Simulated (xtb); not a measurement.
# GFN2-xTB run of CH7BSSi (SMILES BSC[SiH3])

Wanted: an optimisation with harmonic vibrations of CH7BSSi. 

The results are computed with xtb 6.7.1.

19 further runs of the same task are left out: 19 set aside as unsound or not needed.

### Step 1. Starting point

The species is CH7BSSi (11 atoms), meant as a singlet with charge 0. SMILES: `BSC[SiH3]`. The coordinates come from a GFN2-xTB relaxation. This is one conformer, not always the lowest. The run starts from this shape.

Bond lengths: B1–S2 1.741 Å, S2–C3 1.837 Å, C3–Si4 1.905 Å, B1–H5 1.167 Å, B1–H6 1.168 Å, C3–H7 1.088 Å, C3–H8 1.087 Å, Si4–H9 1.463 Å, Si4–H10 1.461 Å, Si4–H11 1.464 Å. Some angles: B1–S2–C3 104.2°, S2–C3–Si4 110.7°, S2–B1–H5 116.9°, S2–B1–H6 120.4°, S2–C3–H7 105.5°, S2–C3–H8 107.8°, Si4–C3–H7 111.5°, Si4–C3–H8 112.8°, C3–Si4–H9 109.0°, C3–Si4–H10 108.3°.

### Step 2. An optimisation with harmonic vibrations at GFN2-xTB

.CHRG

```
0
```

.UHF

```
0
```

struc.xyz

```xyz
11

B     -0.60603     1.97150     0.67381
S      0.96900     1.25588     0.47899
C      0.65869    -0.55135     0.58587
Si     0.01894    -1.22468    -1.07697
H     -0.66457     3.13636     0.64121
H     -1.54320     1.29677     0.85068
H      1.61448    -0.99527     0.85522
H     -0.03614    -0.72069     1.40403
H     -1.21501    -0.52263    -1.43094
H      1.04548    -0.99251    -2.09027
H     -0.24162    -2.65338    -0.89163
```

Run with:

```console
$ xtb struc.xyz --gfn 2 --ohess vtight -P 1 > out.txt 2> xtb.err
```

The program printed:

```text
* xtb version 6.7.1
[...]
          :  # basis functions                  35          :
[...]
          :  # electrons                        24          :
[...]
          :  Hamiltonian                  GFN2-xTB          :
[...]
          :  net charge                          0          :
          :  unpaired electrons                  0          :
[...]
   *** convergence criteria satisfied after 14 iterations ***
[...]
   *** GEOMETRY OPTIMIZATION CONVERGED AFTER 9 ITERATIONS ***
[...]
   *** convergence criteria satisfied after 3 iterations ***
[...]
         ::                     SUMMARY                     ::
         :::::::::::::::::::::::::::::::::::::::::::::::::::::
         :: total energy             -11.929282997404 Eh    ::
         :: gradient norm              0.000034742219 Eh/a0 ::
         :: HOMO-LUMO gap              3.838546010283 eV    ::
         ::.................................................::
         :: SCC energy               -12.047913201762 Eh    ::
         :: -> isotropic ES            0.036790698714 Eh    ::
         :: -> anisotropic ES          0.002506725967 Eh    ::
         :: -> anisotropic XC          0.004124303801 Eh    ::
         :: -> dispersion             -0.007249179172 Eh    ::
         :: repulsion energy           0.118630204358 Eh    ::
         :: add. restraining           0.000000000000 Eh    ::
         :: total charge              -0.000000000000 e     ::
         :::::::::::::::::::::::::::::::::::::::::::::::::::::
[...]
        12        2.0000           -0.3810155             -10.3680 (HOMO)
        13                         -0.2399520              -6.5294 (LUMO)
[...]
     #   Z          covCN         q      C6AA      α(0)
     1   5          2.781     0.264    17.411     6.976
     2  16          1.956    -0.210   149.994    20.613
     3   6          3.691    -0.117    22.935     6.853
     4  14          3.716     0.455    98.196    18.974
     5   1          0.940    -0.099     5.511     3.670
     6   1          0.940    -0.112     6.005     3.831
     7   1          0.925     0.039     2.459     2.452
     8   1          0.925     0.030     2.581     2.512
     9   1          0.918    -0.084     5.033     3.509
    10   1          0.919    -0.076     4.797     3.425
    11   1          0.918    -0.091     5.258     3.586
[...]
molecular dipole:
                 x           y           z       tot (Debye)
 q only:       -0.166      -0.741      -0.387
   full:       -0.353      -0.663      -0.037       1.911
molecular quadrupole (traceless):
[...]
 projected vibrational frequencies (cm⁻¹)
eigval :       -0.00    -0.00     0.00     0.00     0.00     0.00
eigval :       79.69   115.00   165.12   279.35   405.15   506.71
eigval :      521.39   677.45   729.13   763.06   769.03   781.72
eigval :      785.28   787.55   816.00   854.50  1068.39  1161.52
eigval :     1165.80  1435.16  2264.24  2272.76  2296.28  2643.52
eigval :     2699.61  3005.93  3007.91
 reduced masses (amu)
    1:      5.85    2:      7.22    3:      5.08    4:      4.22    5:      7.74    6:      3.81
[...]
         ::                  THERMODYNAMIC                  ::
         :::::::::::::::::::::::::::::::::::::::::::::::::::::
         :: total free energy         -11.886918218230 Eh   ::
         ::.................................................::
         :: total energy              -11.929282997406 Eh   ::
         :: zero point energy           0.073031769903 Eh   ::
         :: G(RRHO) w/o ZPVE           -0.030666990727 Eh   ::
         :: G(RRHO) contrib.            0.042364779176 Eh   ::
         :::::::::::::::::::::::::::::::::::::::::::::::::::::
[...]
          | TOTAL ENERGY              -11.929282997406 Eh   |
          | TOTAL ENTHALPY            -11.848335781174 Eh   |
          | TOTAL FREE ENERGY         -11.886918218230 Eh   |
          | GRADIENT NORM               0.000034608011 Eh/α |
[...]
```

Standard error:

```text
normal termination of xtb
```

Run time: 0.52 s. Hardware: 1 thread of Arm Neoverse N1, shared host.

### Step 3. Results

At GFN2-xTB:

```
                      quantity          value
       total energy at the end   -11.92928 Eh
                 dipole moment         1.91 D
                   HOMO energy      -10.37 eV
                   LUMO energy       -6.53 eV
                 HOMO–LUMO gap        3.84 eV
             dispersion energy  -19.03 kJ/mol
mean polarisability (D4 model)     76.4 bohr³
    lowest harmonic wavenumber        80 cm⁻¹
   highest harmonic wavenumber      3008 cm⁻¹
             zero-point energy   191.7 kJ/mol
```

What this shows: At the final geometry: Bond lengths: B1–S2 1.741 Å, S2–C3 1.837 Å, C3–Si4 1.905 Å, B1–H5 1.167 Å, B1–H6 1.168 Å, C3–H7 1.088 Å, C3–H8 1.087 Å, Si4–H9 1.463 Å, Si4–H10 1.461 Å, Si4–H11 1.464 Å. Some angles: B1–S2–C3 104.3°, S2–C3–Si4 110.9°, S2–B1–H5 116.9°, S2–B1–H6 120.4°, S2–C3–H7 105.5°, S2–C3–H8 107.8°, Si4–C3–H7 111.5°, Si4–C3–H8 112.7°, C3–Si4–H9 109.0°, C3–Si4–H10 108.3°. All 27 modes are real, so the shape is a minimum at this level. Mulliken charges run from -0.21 on S2 to +0.46 on Si4.
